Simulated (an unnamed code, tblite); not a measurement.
**Mer-La(acnac)3 (C15H24LaN3O3): a ladder of methods and basis sets**

The task here is to estimate one member of a computed series from the others.

The runs use the unnamed code, Gaussian basis; as each input shows.

The runs, in order: GFN1-xTB, GFN2-xTB, PBE-D4/def2-TZVP, r2SCAN-D4/def2-TZVP, r2SCAN0-D4/def2-TZVP, PBE-D4/def2-SVP, PBE0-D4/def2-SVP, MP2/def2-SVP, RPA/def2-SVP.

2 further runs of the same task are left out: 2 set aside as unsound or not needed.

**The structure**

The singlet was relaxed beforehand with PBE-D4/def2-SVP.

46 atoms, charge 0, spin multiplicity 1.

Bond lengths: C1–C2 1.514 Å, C1–C3 1.401 Å, C1–O20 1.292 Å, C2–H23 1.110 Å, C2–H24 1.106 Å, C2–H25 1.110 Å, C3–C4 1.431 Å, C3–H26 1.099 Å, C4–C5 1.518 Å, C4–N17 1.324 Å, C5–H27 1.109 Å, C5–H28 1.108 Å, C5–H29 1.110 Å, C6–C7 1.514 Å, C6–C8 1.401 Å, C6–O21 1.291 Å, C7–H31 1.106 Å, C7–H32 1.110 Å and more. Angles: C2–C1–C3 119.8°, C2–C1–O20 115.7°, C3–C1–O20 124.4°, C1–C2–H23 109.4°, C1–C2–H24 113.1°, C1–C2–H25 109.4°, H23–C2–H24 109.0°, H23–C2–H25 106.5°, H24–C2–H25 109.2°, C1–C3–C4 126.1°, C1–C3–H26 117.2°, C4–C3–H26 116.6°, C3–C4–C5 115.7°, C3–C4–N17 124.2°, C5–C4–N17 120.1°, C4–C5–H27 110.8°, C4–C5–H28 111.8°, C4–C5–H29 110.5° and more.

La takes a core potential in the def2 sets. No spin-orbit coupling is included.

PBE0-D4/def2-TZVP was run before; its log isn't repeated, and its numbers join the tables.

The first run:

Tight binding, by tblite at 300 K electronic temperature and without a spin-polarisation term:

```python
tblite.interface.Calculator('GFN1-xTB', numbers, positions, charge=0, uhf=0).singlepoint()
```

Tight binding, by tblite at 300 K electronic temperature and without a spin-polarisation term:

```python
tblite.interface.Calculator('GFN2-xTB', numbers, positions, charge=0, uhf=0).singlepoint()
```

start.molden holds the orbitals of an earlier run on this state, given as this run's starting guess.

Input file in.yaml:

```yaml
crystal:
  periodic: [false, false, false]
  atoms:
    - {symbol: C, position_ang: [1.504762, -0.574120, 3.190079]}
    - {symbol: C, position_ang: [1.330245, -1.151992, 4.578529]}
    - {symbol: C, position_ang: [2.690776, 0.092277, 2.856342]}
    - {symbol: C, position_ang: [3.012687, 0.651325, 1.578533]}
    - {symbol: C, position_ang: [4.409887, 1.229377, 1.444910]}
    - {symbol: C, position_ang: [-3.168473, 1.619889, 0.694394]}
    - {symbol: C, position_ang: [-4.515225, 1.504415, 1.376185]}
    - {symbol: C, position_ang: [-2.835326, 2.791669, 0.001557]}
    - {symbol: C, position_ang: [-1.620389, 3.031231, -0.714517]}
    - {symbol: C, position_ang: [-1.523600, 4.375342, -1.413887]}
    - {symbol: C, position_ang: [0.744888, -1.611115, -2.852768]}
    - {symbol: C, position_ang: [1.567584, -1.330278, -4.094105]}
    - {symbol: C, position_ang: [0.098339, -2.849846, -2.718992]}
    - {symbol: C, position_ang: [-0.726482, -3.261400, -1.628170]}
    - {symbol: C, position_ang: [-1.335539, -4.646625, -1.748012]}
    - {symbol: La, position_ang: [-0.221225, -0.180195, 0.186198]}
    - {symbol: N, position_ang: [2.186178, 0.668530, 0.544609]}
    - {symbol: N, position_ang: [-0.618224, 2.168887, -0.794168]}
    - {symbol: N, position_ang: [-0.979146, -2.517936, -0.558840]}
    - {symbol: O, position_ang: [0.512778, -0.748516, 2.380921]}
    - {symbol: O, position_ang: [-2.396768, 0.590197, 0.796502]}
    - {symbol: O, position_ang: [0.693300, -0.658112, -1.987686]}
    - {symbol: H, position_ang: [1.180096, -2.249693, 4.504728]}
    - {symbol: H, position_ang: [2.190182, -0.950025, 5.244016]}
    - {symbol: H, position_ang: [0.408145, -0.738672, 5.037472]}
    - {symbol: H, position_ang: [3.462811, 0.166048, 3.635239]}
    - {symbol: H, position_ang: [4.598461, 1.987889, 2.231997]}
    - {symbol: H, position_ang: [4.566123, 1.702888, 0.455589]}
    - {symbol: H, position_ang: [5.172957, 0.434381, 1.577408]}
    - {symbol: H, position_ang: [2.649287, 1.088463, -0.274658]}
    - {symbol: H, position_ang: [-5.132460, 2.416525, 1.274938]}
    - {symbol: H, position_ang: [-5.070922, 0.641965, 0.951775]}
    - {symbol: H, position_ang: [-4.365945, 1.282589, 2.453422]}
    - {symbol: H, position_ang: [-3.581580, 3.598480, -0.011530]}
    - {symbol: H, position_ang: [-1.620082, 5.203088, -0.681534]}
    - {symbol: H, position_ang: [-2.349399, 4.496827, -2.144368]}
    - {symbol: H, position_ang: [-0.561303, 4.492512, -1.949563]}
    - {symbol: H, position_ang: [0.135387, 2.558642, -1.378075]}
    - {symbol: H, position_ang: [2.603081, -1.062984, -3.797276]}
    - {symbol: H, position_ang: [1.601502, -2.183552, -4.797111]}
    - {symbol: H, position_ang: [1.151247, -0.445523, -4.619814]}
    - {symbol: H, position_ang: [0.225290, -3.572695, -3.537394]}
    - {symbol: H, position_ang: [-0.543418, -5.412425, -1.876672]}
    - {symbol: H, position_ang: [-1.988752, -4.708761, -2.642640]}
    - {symbol: H, position_ang: [-1.937004, -4.911054, -0.856269]}
    - {symbol: H, position_ang: [-1.604718, -3.027948, 0.082726]}
basis:
  gaussian: {orbitals: def2-TZVP, fitting: {mean_field: def2-universal-jkfit}, initial_orbitals: start.molden}
hamiltonian: {xc: pbe, dispersion: d4}
scf: {omitted_lower_state_checks: [starts]}
output: {forces: true, orbitals: {seedname: orbitals}}
```

Run with:

```console
$ dft run in.yaml --threads 2 --pin off --events-out ev --progress --plain --max-ram 32768MiB --backend cuda --devices 0, --max-vram 18GiB
```

Steps of the session up to this table: PBE-D4/def2-TZVP; r2SCAN-D4/def2-TZVP; r2SCAN0-D4/def2-TZVP; PBE-D4/def2-SVP; PBE0-D4/def2-SVP; MP2/def2-SVP; RPA/def2-SVP.

One table of the session follows, with a row left open; its other results are not shown here.

It belongs to the step «Levels side by side». 

| level | HOMO (eV) | LUMO (eV) | gap (eV) |
| --- | --- | --- | --- |
| PBE-D4/def2-SVP | -4.61 | -1.56 | 3.04 |
| PBE-D4/def2-TZVP | -4.76 | -1.71 | 3.05 |
| r2SCAN-D4/def2-TZVP | -4.92 | -1.54 | 3.38 |
| PBE0-D4/def2-SVP | ? | ? | ? |
| PBE0-D4/def2-TZVP | -5.72 | -0.82 | 4.91 |
| r2SCAN0-D4/def2-TZVP | -5.85 | -0.72 | 5.13 |

Estimate the missing values for PBE0-D4/def2-SVP.

As computed: HOMO (eV): -5.62; LUMO (eV): -0.70; gap (eV): 4.92. In the column «HOMO (eV)» it lies between PBE0-D4/def2-TZVP (-5.72) and r2SCAN-D4/def2-TZVP (-4.92).

Time and hardware (inputs of 46 atoms; wall time): PBE-D4/def2-SVP single point in the unnamed code, 8 s on one NVIDIA H100 GPU, with 2 threads; MP2/def2-SVP single point in the unnamed code, 8 s on one NVIDIA H100 GPU, with 2 threads; PBE0-D4/def2-TZVP single point in the unnamed code, 9.5 s on one NVIDIA H100 GPU, with 2 threads; r2SCAN-D4/def2-TZVP single point in the unnamed code, 12 s on one NVIDIA H100 GPU, with 2 threads; r2SCAN0-D4/def2-TZVP single point in the unnamed code, 12 s on one NVIDIA H100 GPU, with 2 threads. The times give a sense of scale, and aren't a controlled comparison. The hosts and some GPUs were shared, and the unnamed code was a development build.
